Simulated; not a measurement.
# 8 H2O + 1 H2CO in a periodic box: molecular dynamics, part 3 of 3

Purpose: to see how the packed molecules move, order and perhaps react. The start is relaxed first. Runs: 60 steps of 0.5 fs under a Langevin thermostat at 350 K; 60 steps of 0.5 fs under a Langevin thermostat and barostat at 350 K and 0 GPa. The molecules were packed at random to 0.961 g/cm³.

DFT r2SCAN+D3(BJ), plane waves, PAW, scalar-relativistic, no spin polarisation. The steps go on from the part before.

## 11. Snapshots as a file

Positions (Å) and forces (eV/Å):

```xyz
28
Lattice="6.697 0.000 0.000 0.000 6.697 0.000 0.000 0.000 6.697" Properties=species:S:1:pos:R:3:forces:R:3 pbc="T T T" time_fs=7.5 T=302 dE=0.2256
O     1.211    3.250    3.284    1.113   -0.387   -1.894
H     2.087    2.965    3.630   -0.707    0.326   -0.230
H     1.417    3.365    2.287   -0.390   -0.013    2.144
O    -0.311    0.258    5.494    0.311   -1.932   -1.502
H    -0.053    1.133    5.713    0.236    1.753    0.463
H     0.270    0.035    4.715   -0.567    0.035    1.003
O     4.088    4.680    2.999   -2.244   -0.421    1.702
H     4.756    4.955    2.425    2.081    0.229   -1.432
H     4.397    4.018    3.635    0.099    0.218   -0.404
O     1.659   -0.145    3.378   -1.210   -0.270    1.151
H     1.426    0.621    2.875    0.334    0.559   -0.667
H     2.463   -0.545    3.077    0.568   -0.371   -0.564
O     3.972    1.215    1.308   -0.139   -1.151   -1.743
H     4.306    0.319    1.082   -0.243    0.741    0.195
H     4.233    1.415    2.189    0.340    0.300    1.791
O     2.559    3.422    7.229    0.665    0.197    0.895
H     3.212    4.058    7.596   -0.752    0.009   -0.444
H     2.982    2.604    7.562   -0.254   -0.266   -0.484
O     6.693    2.993    5.874   -0.733   -0.322    0.953
H     7.434    3.205    6.451    0.455    0.218   -0.121
H     6.908    3.307    5.004    0.524    0.253   -0.892
O     5.186    5.096    0.473   -1.638   -2.282    1.091
H     5.779    5.601   -0.005    2.075    2.809   -1.546
H     5.383    4.264   -0.006   -0.369   -0.324    0.527
O     3.819    1.916    4.013    0.210    0.136   -0.185
C     3.838    0.930    4.725    0.207   -0.005   -0.026
H     3.992   -0.062    4.280    0.079   -0.055    0.313
H     3.705    1.010    5.817   -0.050    0.013   -0.092
28
Lattice="6.694 0.000 0.000 0.000 6.694 0.000 0.000 0.000 6.694" Properties=species:S:1:pos:R:3:forces:R:3 pbc="T T T" time_fs=15.0 T=252 dE=0.2362
O     1.227    3.227    3.298    1.325   -0.254   -1.075
H     2.145    3.002    3.608   -1.096    0.346   -0.374
H     1.393    3.447    2.334   -0.186   -0.201    1.463
O    -0.278    0.252    5.480   -0.496    0.574    0.880
H    -0.103    1.197    5.770    0.115   -1.036   -0.968
H     0.298   -0.050    4.762    0.360    0.544    0.111
O     4.056    4.678    2.998    0.135    0.212    0.222
H     4.764    4.957    2.404    0.097   -0.043   -0.444
H     4.505    4.093    3.620   -0.281   -0.064    0.071
O     1.635   -0.178    3.390   -1.989    1.240    0.339
H     1.495    0.606    2.838    0.235   -0.305    0.230
H     2.443   -0.561    3.133    1.541   -1.051   -0.626
O     3.951    1.164    1.292   -0.255   -0.188   -0.915
H     4.309    0.286    1.207    0.049   -0.927   -0.879
H     4.242    1.351    2.166    0.103    1.176    1.916
O     2.483    3.385    7.245    0.486    0.403    0.394
H     3.049    4.183    7.418   -0.568   -1.355   -0.122
H     2.968    2.566    7.525   -0.106    0.929   -0.288
O     6.700    3.020    5.880   -0.354   -0.971    3.659
H     7.486    3.186    6.455   -0.480   -0.149    0.018
H     7.048    3.299    5.089    0.956    0.951   -3.674
O     5.212    5.117    0.463   -0.597    0.582    0.898
H     5.823    5.732    0.008   -0.048   -0.511   -0.525
H     5.287    4.214    0.137    0.663    0.209   -0.421
O     3.839    1.966    3.981    0.060   -0.647   -0.425
C     3.849    0.956    4.660    0.500    1.708    2.539
H     4.003   -0.031    4.312    0.122   -1.165   -0.867
H     3.816    1.038    5.803   -0.287   -0.011   -1.138
28
Lattice="6.677 0.000 0.000 0.000 6.677 0.000 0.000 0.000 6.677" Properties=species:S:1:pos:R:3:forces:R:3 pbc="T T T" time_fs=22.5 T=274 dE=0.0018
O     1.234    3.187    3.292    0.668   -0.404    0.635
H     2.163    3.048    3.569   -0.592    0.052   -0.007
H     1.368    3.554    2.420   -0.135    0.177   -0.497
O    -0.270    0.235    5.455    0.118    2.697    0.965
H    -0.060    1.234    5.685   -0.893   -2.015   -0.119
H     0.424    0.076    4.821    0.500   -0.652   -0.793
O     4.030    4.689    2.985    1.475    0.487   -1.246
H     4.737    4.885    2.272   -1.341   -0.359    1.234
H     4.454    4.065    3.593   -0.217    0.122   -0.144
O     1.597   -0.205    3.388   -0.211    0.757   -0.473
H     1.604    0.534    2.762   -0.318   -0.007    0.295
H     2.397   -0.660    3.135    0.466   -0.837    0.114
O     3.936    1.091    1.283   -1.138    3.644    0.451
H     4.157    0.214    1.108    0.942   -2.305    0.220
H     4.058    1.464    2.200    0.147   -1.112   -0.449
O     2.391    3.349    7.235    0.474   -0.643    0.243
H     2.885    4.167    7.347    0.212   -0.051   -0.031
H     3.023    2.602    7.435   -0.684    0.646   -0.260
O     6.687    3.023    5.874    0.752   -0.142    1.486
H     7.498    3.223    6.429   -0.808   -0.350   -0.490
H     7.012    3.204    4.997    0.142    0.265   -1.155
O     5.184    5.139    0.474    0.927    0.185   -1.426
H     5.735    5.678   -0.210   -0.871   -0.360    1.315
H     5.379    4.228    0.166   -0.050    0.409    0.159
O     3.848    2.009    3.916    0.311   -1.133    0.173
C     3.879    0.998    4.619   -0.035   -0.023   -1.364
H     4.003   -0.034    4.175    0.125    0.957    0.445
H     3.720    1.084    5.684    0.035   -0.004    0.717
28
Lattice="6.660 0.000 0.000 0.000 6.660 0.000 0.000 0.000 6.660" Properties=species:S:1:pos:R:3:forces:R:3 pbc="T T T" time_fs=30.0 T=269 dE=-0.0847
O     1.231    3.133    3.312   -1.218   -0.588    0.703
H     2.144    3.075    3.533    1.251   -0.179    0.383
H     1.237    3.665    2.536   -0.147    0.534   -1.006
O    -0.256    0.245    5.423   -0.709    0.208    0.526
H    -0.208    1.182    5.725    0.387   -0.462   -0.309
H     0.469    0.026    4.822    0.137    0.299   -0.248
O     4.011    4.709    2.968    0.246    0.628   -0.868
H     4.665    4.830    2.225   -0.639   -0.254    0.961
H     4.327    4.050    3.591    0.227   -0.154   -0.145
O     1.587   -0.227    3.355   -0.253    0.191    0.174
H     1.574    0.530    2.739    0.472   -0.889    0.237
H     2.308   -0.864    3.195   -0.086    0.659   -0.403
O     3.901    1.062    1.280   -0.266    1.422    2.329
H     4.236    0.178    1.264    0.431   -0.990   -0.375
H     3.976    1.313    2.286   -0.168   -0.002   -2.114
O     2.341    3.343    7.213   -0.306    1.081   -0.019
H     2.836    4.159    7.323   -0.158    0.527   -0.137
H     3.032    2.718    7.363    0.611   -1.562    0.216
O     6.683    3.006    5.864   -0.258   -0.267   -0.790
H     7.475    3.156    6.418    0.096   -0.058   -0.515
H     6.962    3.034    4.904    0.013    0.315    1.188
O     5.156    5.163    0.460   -0.209   -1.394    0.048
H     5.543    5.684   -0.264    0.423    0.600   -0.080
H     5.423    4.245    0.211   -0.065    0.733    0.040
O     3.869    2.026    3.870   -0.037    0.952   -0.696
C     3.896    1.049    4.571    0.548   -1.767   -0.562
H     4.145    0.071    4.098   -0.195    0.252    0.562
H     3.698    1.073    5.628   -0.129    0.163    0.898
```

Reading of run 2. Against a set 350 K the second half averages 280 K with a spread of 25 K (in equilibrium 28 atoms would scatter by about 54 K, over a far longer run). The conserved energy strays from its start by at most 0.22 meV/atom, 0.6 % of the mean kinetic energy, which is good for a step of 0.5 fs. Over the second half H atoms stand 0.2 Å (root mean square) from where they began, and the farthest move is 0.5 Å. The volume changes by -1.9 % from first to last step, and is still moving at the end, so it is no equilibrium value.

## 12. Outcome

The summary covers parts 1 to 3. Changes of volume or cell count from the first structure of part 1.

```
                                     quantity                                    value
                      relaxation of the start                 13 moves, 3.651 eV lower
                                run 1: length                       60 steps of 0.5 fs
      run 1: temperature, first and last step                            338 and 236 K
              run 1: temperature, second half            mean 230 K, from 190 to 266 K
         run 1: potential energy, second half  +24 meV/atom from this run's first step
 run 1: mean square displacement, second half             H 0.108, C 0.014, O 0.013 Å²
                                run 2: length                       60 steps of 0.5 fs
      run 2: temperature, first and last step                            338 and 269 K
              run 2: temperature, second half            mean 280 K, from 230 to 332 K
         run 2: potential energy, second half   -1 meV/atom from this run's first step
run 2: largest change of the conserved energy                            0.22 meV/atom
           run 2: volume, first and last step                  10.75 and 10.55 Å³/atom
 run 2: mean square displacement, second half             H 0.052, C 0.030, O 0.018 Å²
```

**Reading.** Mean temperatures of the second halves: 230 K, 280 K. In the last run: the volume changes by -1.9 % from first to last step, and is still moving at the end, so it is no equilibrium value. Averages from a run of 30 fs with 28 atoms are rough. The nuclei move classically, without zero-point motion, which matters most for hydrogen. Accuracy level and mesh were kept low to afford the steps.

Wall-clock times with 28 atoms in the input: r2SCAN-D3(BJ) relaxation, 3.6 min; r2SCAN-D3(BJ) dynamics run (2 runs), 12 to 14 min each. They ran on one thread of Arm Neoverse V2. Launch command: `dft run input.yaml --threads 1 --pin off --max-ram 3072MiB --backend cpu --events-out ev --progress --plain --runs-dir out`. The times give a sense of scale, and aren't a controlled comparison. The hosts were shared with other jobs. The program was a development build.
